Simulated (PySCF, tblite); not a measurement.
**C8H16B2: geometry, infrared bands and NMR shifts**

Wanted: the infrared bands and NMR shifts of C8H16B2 (`C#CCC(C)(C)BCBC`), by calculation.

Programs: tblite 0.8.0 and PySCF 2.14.0, with density-fitted response routines of our own. Each step states its level of theory. These are calculated values for one molecule in the gas phase, unless marked as measured. Atoms are numbered from 0 throughout.

## 1. The starting structure

26 atoms, charge 0, multiplicity 1; geometry from: force field or distance geometry start.

Bonds of the start (Å): C0–C1 1.22, C1–C2 1.47, C2–C3 1.51, C3–C4 1.47, C3–C5 1.54, C3–B6 1.58, B6–C7 1.59, C7–B8 1.59, B8–C9 1.58, C0–H10 1.07, C2–H11 1.12, C2–H12 1.11, C4–H13 1.11, C4–H14 1.09, C4–H15 1.13, C5–H16 1.09, C5–H17 1.11, C5–H18 1.12, B6–H19 1.21, C7–H20 1.11, C7–H21 1.11, B8–H22 1.19, C9–H23 1.12, C9–H24 1.12, C9–H25 1.11.

## 2. Geometry optimisation with GFN2-xTB

Job settings and geometry (Å):

```
{"job": {"kind": "relax", "xc": "GFN2-xTB", "basis": "xTB"}, "charge": 0, "multiplicity": 1}
C     -2.313000     2.657900     0.473000
C     -2.343500     1.443500     0.548700
C     -2.365100    -0.020700     0.680300
C     -1.188300    -0.640200    -0.037300
C     -1.207800    -0.293400    -1.467900
C     -1.369200    -2.170700     0.033200
B      0.156100    -0.315100     0.728000
C      1.571800    -0.252500     0.015300
B      2.562200     0.752000     0.750700
C      3.940700     1.064600     0.055100
H     -2.327300     3.721900     0.398100
H     -2.350200    -0.294300     1.767900
H     -3.323100    -0.446100     0.300500
H     -1.299400     0.804600    -1.555700
H     -0.407000    -0.707600    -2.080500
H     -2.158100    -0.726200    -1.891200
H     -1.538000    -2.536100    -0.977300
H     -0.477700    -2.683900     0.439600
H     -2.288400    -2.341700     0.650700
H      0.190500    -0.744400     1.861700
H      2.034800    -1.255900     0.115100
H      1.485400     0.089000    -1.039000
H      2.189900     1.485000     1.604600
H      3.819700     2.042400    -0.477600
H      4.767500     1.133500     0.808400
H      4.216400     0.257100    -0.661100
```

Launch:

```sh
$ OMP_NUM_THREADS=1 python probes_run.py task.json out
```

One launch serves the whole session: the jobs run in the order shown.

The log of the run:

```text
step      E/eV     max force
  0    -751.69679    2.723
  1    -751.95420    3.725
  2    -751.97401    4.775
  3    -752.19921    0.693
  4    -752.26097    0.703
  5    -752.31019    0.625
  6    -752.33017    0.318
  7    -752.34862    0.275
  8    -752.36181    0.376
  9    -752.37126    0.261
 10    -752.37789    0.171
 11    -752.38385    0.183
 12    -752.38860    0.192
 13    -752.39177    0.156
 14    -752.39404    0.122
 15    -752.39608    0.105
 16    -752.39791    0.120
 17    -752.39942    0.079
 18    -752.40069    0.076
 19    -752.40193    0.089
 20    -752.40320    0.111
 21    -752.40446    0.078
 22    -752.40571    0.064
 23    -752.40711    0.074
 24    -752.40883    0.113
 25    -752.41076    0.113
 26    -752.41252    0.078
 27    -752.41392    0.076
 28    -752.41518    0.079
 29    -752.41652    0.079
 30    -752.41804    0.091
 31    -752.41974    0.101
 32    -752.42159    0.090
 33    -752.42367    0.097
 34    -752.42604    0.103
 35    -752.42851    0.108
 36    -752.43071    0.118
 37    -752.43271    0.123
 38    -752.43494    0.115
 39    -752.43748    0.130
 40    -752.43987    0.121
 41    -752.44185    0.168
 42    -752.44460    0.117
 43    -752.44903    0.116
 44    -752.45413    0.140
 45    -752.46098    0.213
 46    -752.46704    0.189
 47    -752.47497    0.204
 48    -752.48653    0.260
 49    -752.49548    0.354
 50    -752.51213    0.327
 51    -752.52238    0.199
 52    -752.52957    0.183
 53    -752.53324    0.209
 54    -752.53868    0.199
 55    -752.54582    0.104
 56    -752.54849    0.115
 57    -752.55336    0.107
 58    -752.55721    0.106
 59    -752.56063    0.114
 60    -752.56318    0.115
 61    -752.56628    0.164
 62    -752.56942    0.143
 63    -752.57321    0.102
 64    -752.57782    0.096
 65    -752.57947    0.088
 66    -752.58193    0.076
 67    -752.58336    0.084
 68    -752.58486    0.083
 69    -752.58622    0.082
 70    -752.58767    0.093
 71    -752.58949    0.119
 72    -752.59192    0.132
 73    -752.59452    0.135
 74    -752.59666    0.116
 75    -752.59822    0.068
 76    -752.59937    0.075
 77    -752.60045    0.067
 78    -752.60121    0.063
 79    -752.60167    0.071
 80    -752.60207    0.057
 81    -752.60270    0.047
 82    -752.60317    0.058
 83    -752.60387    0.049
 84    -752.60444    0.059
 85    -752.60506    0.058
 86    -752.60584    0.055
 87    -752.60677    0.059
 88    -752.60755    0.051
 89    -752.60812    0.054
 90    -752.60866    0.060
 91    -752.60940    0.065
 92    -752.61042    0.070
 93    -752.61142    0.056
 94    -752.61218    0.053
 95    -752.61279    0.060
 96    -752.61358    0.078
 97    -752.61495    0.100
 98    -752.61706    0.139
 99    -752.61962    0.122
100    -752.62238    0.094
101    -752.62429    0.095
102    -752.62676    0.098
103    -752.62951    0.203
104    -752.63128    0.182
105    -752.63224    0.150
106    -752.63328    0.070
107    -752.63453    0.107
108    -752.63600    0.120
109    -752.63798    0.086
110    -752.63947    0.073
111    -752.64079    0.087
112    -752.64237    0.123
113    -752.64453    0.130
114    -752.64712    0.159
115    -752.64939    0.175
116    -752.65169    0.126
117    -752.65449    0.099
118    -752.65778    0.142
119    -752.66237    0.210
120    -752.66697    0.160
121    -752.66643    0.301
122    -752.67217    0.104
123    -752.67386    0.099
124    -752.67903    0.131
125    -752.68098    0.109
126    -752.68370    0.115
127    -752.68550    0.084
128    -752.68784    0.105
129    -752.68979    0.129
130    -752.69128    0.065
131    -752.69242    0.082
132    -752.69358    0.094
133    -752.69507    0.120
134    -752.69695    0.080
135    -752.69860    0.090
136    -752.69958    0.062
137    -752.70073    0.077
138    -752.70150    0.051
139    -752.70206    0.052
140    -752.70262    0.048
141    -752.70337    0.054
142    -752.70397    0.042
143    -752.70448    0.038
144    -752.70479    0.042
145    -752.70508    0.033
146    -752.70536    0.028
147    -752.70556    0.025
148    -752.70569    0.024
149    -752.70583    0.024
150    -752.70596    0.018
151    -752.70606    0.017
152    -752.70613    0.016
153    -752.70619    0.015
154    -752.70626    0.016
155    -752.70634    0.023
156    -752.70642    0.023
157    -752.70651    0.020
158    -752.70663    0.023
159    -752.70679    0.033
160    -752.70695    0.038
161    -752.70709    0.029
162    -752.70721    0.020
163    -752.70735    0.021
164    -752.70753    0.035
165    -752.70774    0.040
166    -752.70794    0.032
167    -752.70809    0.021
168    -752.70820    0.019
169    -752.70827    0.022
170    -752.70832    0.017
171    -752.70837    0.012
172    -752.70842    0.018
173    -752.70848    0.030
174    -752.70857    0.036
175    -752.70868    0.028
176    -752.70880    0.025
177    -752.70891    0.020
178    -752.70900    0.024
179    -752.70911    0.025
180    -752.70925    0.023
181    -752.70942    0.028
182    -752.70959    0.021
183    -752.70973    0.024
184    -752.70986    0.025
185    -752.71004    0.027
186    -752.71027    0.028
187    -752.71055    0.038
188    -752.71085    0.037
189    -752.71117    0.047
190    -752.71143    0.038
191    -752.71176    0.034
192    -752.71201    0.031
193    -752.71224    0.030
194    -752.71238    0.034
195    -752.71259    0.030
196    -752.71279    0.028
197    -752.71297    0.028
198    -752.71318    0.033
199    -752.71341    0.040
200    -752.71367    0.038
201    -752.71391    0.042
202    -752.71413    0.036
203    -752.71437    0.028
204    -752.71464    0.031
205    -752.71476    0.032
206    -752.71489    0.015
207    -752.71496    0.026
208    -752.71501    0.056
209    -752.71508    0.016
210    -752.71516    0.016
211    -752.71523    0.017
212    -752.71529    0.017
213    -752.71536    0.015
214    -752.71541    0.016
215    -752.71547    0.016
216    -752.71551    0.013
217    -752.71556    0.014
218    -752.71560    0.015
219    -752.71565    0.017
220    -752.71569    0.015
221    -752.71575    0.017
222    -752.71581    0.017
223    -752.71587    0.015
224    -752.71593    0.015
225    -752.71598    0.013
226    -752.71603    0.013
227    -752.71607    0.013
228    -752.71612    0.016
229    -752.71617    0.018
230    -752.71624    0.020
231    -752.71632    0.017
232    -752.71640    0.024
233    -752.71649    0.030
234    -752.71660    0.028
235    -752.71674    0.031
236    -752.71690    0.023
237    -752.71705    0.026
238    -752.71723    0.025
239    -752.71743    0.039
240    -752.71773    0.050
241    -752.71801    0.041
242    -752.71831    0.033
243    -752.71847    0.031
244    -752.71868    0.026
245    -752.71887    0.030
246    -752.71910    0.030
247    -752.71927    0.031
248    -752.71946    0.033
249    -752.71970    0.029
250    -752.72011    0.041
251    -752.72058    0.046
252    -752.72096    0.063
253    -752.72159    0.046
254    -752.72241    0.056
255    -752.72280    0.039
256    -752.72304    0.045
257    -752.72323    0.038
258    -752.72339    0.026
259    -752.72353    0.027
260    -752.72371    0.019
261    -752.72386    0.022
262    -752.72400    0.032
263    -752.72416    0.036
264    -752.72434    0.036
265    -752.72455    0.032
266    -752.72479    0.041
267    -752.72505    0.053
268    -752.72531    0.041
269    -752.72551    0.029
270    -752.72565    0.023
271    -752.72576    0.021
272    -752.72589    0.018
273    -752.72602    0.020
274    -752.72614    0.024
275    -752.72625    0.025
276    -752.72637    0.023
277    -752.72648    0.019
278    -752.72657    0.018
279    -752.72666    0.021
280    -752.72675    0.021
281    -752.72683    0.017
282    -752.72688    0.015
283    -752.72693    0.015
284    -752.72697    0.014
285    -752.72701    0.009
```

The steps of the relaxation: (not every step is listed)

```csv
step,energy from step 0 (eV),largest force (eV/Å)
0,0.0000,2.7229
1,-0.2574,3.7255
2,-0.2772,4.7752
3,-0.5024,0.6926
4,-0.5642,0.7026
5,-0.6134,0.6250
6,-0.6334,0.3182
7,-0.6518,0.2753
8,-0.6650,0.3761
35,-0.7317,0.1080
62,-0.8726,0.1432
89,-0.9113,0.0542
116,-0.9549,0.1262
143,-1.0077,0.0381
170,-1.0115,0.0170
197,-1.0162,0.0282
224,-1.0191,0.0149
251,-1.0238,0.0461
278,-1.0298,0.0185
280,-1.0300,0.0207
281,-1.0300,0.0168
282,-1.0301,0.0149
283,-1.0301,0.0153
284,-1.0302,0.0139
285,-1.0302,0.0095
```

Distances of close pairs at the start and the end, largest changes first:

| bond | before (Å) | after (Å) | change (Å) |
| --- | --- | --- | --- |
| C3–C4 | 1.472 | 1.532 | +0.059 |
| B6–H19 | 1.213 | 1.174 | -0.039 |
| C2–C3 | 1.511 | 1.549 | +0.038 |
| C4–H15 | 1.127 | 1.090 | -0.036 |
| C9–H24 | 1.121 | 1.088 | -0.032 |
| C5–H18 | 1.120 | 1.088 | -0.032 |
| C9–H23 | 1.120 | 1.092 | -0.028 |
| C2–H11 | 1.122 | 1.094 | -0.028 |

The next job starts from the end point, and lists it.

## 3. Infrared spectrum with GFN2-xTB

Job settings and geometry (Å):

```
{"job": {"kind": "ir", "xc": "GFN2-xTB", "basis": "xTB"}, "charge": 0, "multiplicity": 1}
C     -1.094248     2.664273     0.544656
C     -1.532484     1.555640     0.435463
C     -2.064028     0.215858     0.304965
C     -0.967836    -0.809428    -0.076840
C     -0.517786    -0.512169    -1.510368
C     -1.613520    -2.208330    -0.051717
B      0.190991    -0.790283     1.023526
C      1.719620    -0.785648     0.679883
B      2.237982     0.687614     0.902948
C      2.435807     1.671515    -0.305036
H     -0.717136     3.637432     0.651490
H     -2.517515    -0.069066     1.258491
H     -2.849235     0.218692    -0.459146
H     -0.079375     0.480358    -1.570745
H      0.218630    -1.239286    -1.843646
H     -1.365319    -0.555607    -2.195017
H     -2.454348    -2.253821    -0.743620
H     -0.888575    -2.964366    -0.346010
H     -1.974726    -2.453791     0.944827
H     -0.135729    -0.800401     2.151073
H      2.234124    -1.433079     1.391082
H      1.925593    -1.132119    -0.330273
H      2.436680     1.064770     1.995878
H      1.528585     2.275407    -0.375282
H      3.257095     2.371138    -0.163413
H      2.565709     1.187310    -1.270051
```

The log of the run:

```text
mode    cm-1     km/mol
  1      36.3      0.60
  2      43.7      0.29
  3      67.8      1.05
  4      81.6      0.76
  5     120.4      1.37
  6     130.3      0.21
  7     181.4      0.45
  8     197.8      0.33
  9     233.8      0.01
 10     253.9      0.17
 11     281.2      0.17
 12     292.2      0.09
 13     313.0      0.31
 14     340.0      0.50
 15     349.0      0.26
 16     391.1      0.68
 17     446.9      0.34
 18     490.4      2.41
 19     590.6      3.05
 20     635.1     22.02
 21     660.7     21.05
 22     704.5     32.95
 23     712.1      7.16
 24     782.9     33.06
 25     822.0     16.36
 26     835.0     93.20
 27     889.3     16.42
 28     925.2      8.72
 29     930.6      7.09
 30     963.6      1.70
 31     974.2     13.88
 32     991.0     28.12
 33    1010.3    175.42
 34    1017.1     12.49
 35    1034.1     48.64
 36    1037.4    100.53
 37    1102.5     23.59
 38    1127.9      7.66
 39    1140.8     73.11
 40    1171.9     39.55
 41    1185.7    237.01
 42    1214.0     51.40
 43    1270.6     12.42
 44    1299.0      3.85
 45    1377.3     26.39
 46    1402.5      2.15
 47    1418.8      1.12
 48    1449.2      1.79
 49    1467.1      1.29
 50    1481.4      3.55
 51    1494.6      0.62
 52    1499.8      0.97
 53    1504.5      1.18
 54    1510.4      2.85
 55    1515.6      4.35
 56    2292.5     20.11
 57    2607.0     73.11
 58    2617.7    218.55
 59    2921.8     39.66
 60    2954.1     34.94
 61    2974.7     23.41
 62    2981.2     16.02
 63    2996.1      2.38
 64    3000.6    109.28
 65    3013.6     20.43
 66    3023.7     32.17
 67    3025.5     42.23
 68    3031.6     22.22
 69    3032.9     27.50
 70    3036.3     86.92
 71    3051.6     20.71
 72    3393.6      1.99
```

The strongest bands and the atoms that carry them (share of the mass-weighted mode):

```csv
cm⁻¹,km/mol,atoms
835,93.2,"B8 16 %, C7 15 %, H20 11 %, H23 10 %"
1010,175.4,"C7 32 %, B6 17 %, H19 14 %, H20 12 %"
1037,100.5,"H20 18 %, B8 10 %"
1141,73.1,"H21 22 %, C3 14 %, H19 10 %"
1186,237.0,"B8 38 %, H22 19 %, H21 13 %"
2618,218.6,"H22 81 %, H19 11 %"
3001,109.3,"H16 53 %, H15 37 %"
3036,86.9,H14 77 %
```

## 4. NMR shieldings: PBE0/pcSseg-1

The job, as its differences from that of step 3:

```diff
@@ -1,2 +1,2 @@
-{"job": {"kind": "ir", "xc": "GFN2-xTB", "basis": "xTB"}, "charge": 0, "multiplicity": 1}
+{"job": {"kind": "nmr", "xc": "PBE0", "basis": "pcSseg-1"}, "charge": 0, "multiplicity": 1}
 C     -1.094248     2.664273     0.544656
```

Method: GIAO PBE0/pcSseg-1 NMR shielding, non-relativistic, gas phase.

The log of the run:

```text
coarse grid: 20784 points
cycle   1  E = -363.4392735213  dE =  8.949e-01  |g| = 5.981e-01  |ddm| = 4.532e+00
cycle   2  E = -363.4360410465  dE =  3.232e-03  |g| = 6.147e-01  |ddm| = 1.213e+00
cycle   3  E = -363.5354439588  dE = -9.940e-02  |g| = 5.271e-02  |ddm| = 6.136e-01
cycle   4  E = -363.5359899823  dE = -5.460e-04  |g| = 2.509e-02  |ddm| = 8.115e-02
cycle   5  E = -363.5361253363  dE = -1.354e-04  |g| = 9.896e-03  |ddm| = 3.082e-02
cycle   6  E = -363.5361460692  dE = -2.073e-05  |g| = 4.329e-03  |ddm| = 1.026e-02
cycle   7  E = -363.5361505667  dE = -4.497e-06  |g| = 7.501e-04  |ddm| = 3.420e-03
final grid: 198032 points
cycle   8  E = -363.5949861522  dE = -9.496e-05  |g| = 1.076e-02  |ddm| = 7.798e-02
cycle   9  E = -363.5949744448  dE =  1.171e-05  |g| = 1.277e-02  |ddm| = 2.195e-02
cycle  10  E = -363.5950153300  dE = -4.089e-05  |g| = 2.585e-03  |ddm| = 1.220e-02
cycle  11  E = -363.5950169247  dE = -1.595e-06  |g| = 5.521e-04  |ddm| = 2.204e-03
cycle  12  E = -363.5950169936  dE = -6.895e-08  |g| = 1.659e-04  |ddm| = 5.629e-04
cycle  13  E = -363.5950170002  dE = -6.601e-09  |g| = 3.937e-05  |ddm| = 1.827e-04
cycle  14  E = -363.5950170006  dE = -3.624e-10  |g| = 9.840e-06  |ddm| = 4.582e-05
converged SCF energy = -363.5950170006

GIAO shielding tensors (ppm)
atom      isotropic    diamagn.    paramagn.     s11        s22        s33       span
  0 C      110.706     260.818    -150.111     38.687     43.601    249.831    211.144
  1 C       94.615     263.415    -168.800     -6.374      3.083    287.136    293.510
  2 C      153.350     252.532     -99.182    140.150    144.342    175.556     35.406
  3 C      150.212     249.598     -99.385    133.641    147.759    169.238     35.598
  4 C      160.332     251.213     -90.880    142.945    158.051    180.002     37.057
  5 C      162.390     247.370     -84.980    144.325    154.217    188.628     44.303
  6 B       14.341     193.721    -179.379    -58.672    -11.711    113.407    172.079
  7 C      128.748     258.348    -129.600     48.333    147.159    190.751    142.419
  8 B       13.527     192.289    -178.763    -60.293    -23.967    124.840    185.133
  9 C      166.092     254.160     -88.069    139.537    175.618    183.120     43.583
 10 H       30.572      35.525      -4.953     24.699     26.453     40.564     15.864
 11 H       29.091      30.207      -1.116     23.994     29.071     34.209     10.215
 12 H       29.790      30.400      -0.610     25.806     29.094     34.469      8.663
 13 H       29.640      35.210      -5.570     26.433     27.415     35.072      8.639
 14 H       30.135      34.446      -4.311     26.803     28.193     35.410      8.608
 15 H       31.058      33.519      -2.461     27.630     29.049     36.496      8.866
 16 H       30.881      30.424       0.458     27.559     28.488     36.597      9.038
 17 H       31.007      30.716       0.291     26.338     29.075     37.609     11.271
 18 H       30.734      30.480       0.253     26.090     28.319     37.792     11.703
 19 H       24.018      33.267      -9.249     17.428     26.783     27.843     10.415
 20 H       28.425      30.639      -2.214     25.451     27.215     32.608      7.157
 21 H       28.351      35.948      -7.597     26.049     27.692     31.313      5.263
 22 H       23.770      30.919      -7.149     17.787     26.213     27.310      9.522
 23 H       30.692      34.197      -3.505     25.612     29.918     36.545     10.933
 24 H       30.182      28.783       1.400     26.325     27.880     36.343     10.018
 25 H       30.263      33.092      -2.829     26.601     31.174     33.014      6.413
```

It took 69 s on 1 thread of Arm Neoverse V1, shared host; peak memory 1.1 GiB.

Shifts follow as δ = σ(reference) − σ, with reference shieldings (ppm) from runs at the same level and on the same kind of geometry: ¹H TMS 31.72, ¹³C TMS 186.9, ¹¹B BF3·OEt2 100.1. The references are single molecules in the gas phase. Atoms listed in one row are averaged.

```
                       atoms                               environment  σ (ppm)  δ (ppm)  δ scaled to CDCl3
                          C1                             alkyne carbon     94.6     92.3               88.2
                          C0                    terminal alkyne carbon    110.7     76.2               72.5
                          C7                     sp3 CH2 bonded to 2 B    128.7     58.2               54.9
                          C3  fully substituted sp3 carbon bonded to B    150.2     36.7               33.9
                          C2                       propargylic sp3 CH2    153.3     33.6               30.9
                      C4, C5                             methyl carbon    161.4     25.6               23.0
                          C9                 methyl carbon bonded to B    166.1     20.8               18.4
                         H22         hydrogen on a boron bonded to 2 C    23.77     7.95                  –
                         H19         hydrogen on a boron bonded to 2 C    24.02     7.70                  –
                    H20, H21      hydrogen on an sp3 CH2 bonded to 2 B    28.39     3.33               3.24
                    H11, H12         hydrogen on a propargylic sp3 CH2    29.44     2.28               2.25
               H23, H24, H25   hydrogen on a methyl carbon bonded to B    30.38     1.34               1.37
                         H10      hydrogen on a terminal alkyne carbon    30.57     1.15               1.18
H13, H14, H15, H16, H17, H18               hydrogen on a methyl carbon    30.58     1.14               1.18
                          B8                    boron bonded to 2 C, H     13.5     86.5                  –
                          B6                    boron bonded to 2 C, H     14.3     85.7                  –
```

The scaled column applies a straight-line fit of computed shieldings to shifts measured in CDCl3 (root-mean-square error 0.16 ppm for H, 1.9 ppm for C).

Charges from the same density, by scheme (e):

```
 atoms  Mulliken    IAO  Hirshfeld  ESP fit
    C0     -0.42  -0.27      -0.12    -0.54
    C1      0.17  -0.02      -0.02     0.15
    C2     -0.02  -0.26      -0.05    -0.41
    C3     -0.74  -0.07      -0.04     0.49
C4, C5     -0.16  -0.41      -0.12    -0.52
    B6      0.42   0.20       0.17     0.29
    C7     -0.62  -0.54      -0.21    -0.62
    B8      0.26   0.22       0.19     0.55
    C9     -0.52  -0.57      -0.20    -0.59
```

Mayer bond orders: C0–C1 2.51, C1–C2 1.11, C2–C3 1.00, C3–C4 1.02, C3–C5 1.04, C3–B6 0.86, B6–C7 1.04, C7–B8 0.99, B8–C9 1.07.

## 5. Summary of results

```
                                                               quantity                                         value
                              strongest single infrared mode (GFN2-xTB)                         1186 cm⁻¹, 237 km/mol
                                           zero-point energy (GFN2-xTB)                                136.3 kcal/mol
¹³C shifts against TMS (PBE0/pcSseg-1, means over atoms taken as alike)  92.3, 76.2, 58.2, 36.7, 33.6, 25.6, 20.8 ppm
 ¹H shifts against TMS (PBE0/pcSseg-1, means over atoms taken as alike)  7.95, 7.70, 3.33, 2.28, 1.34, 1.15, 1.14 ppm
                            ¹¹B shifts against BF3·OEt2 (PBE0/pcSseg-1)                                86.5, 85.7 ppm
```

**Reading.** Over 285 steps the energy fell by 1.030 eV; of the close pairs, C3–C4 changed most, 1.472 to 1.532 Å. No mode is imaginary among the 72: a minimum at this level. The strongest single mode, at 1186 cm⁻¹, is spread over many atoms; the largest shares are those of B8, H22. GFN2-xTB is a fitted tight-binding method: band positions and strengths are rough. Its intensities can rank the bands wrongly. At PBE0/pcSseg-1: Shielding is most anisotropic at C1 (span 294 ppm, paramagnetic term -169 ppm).
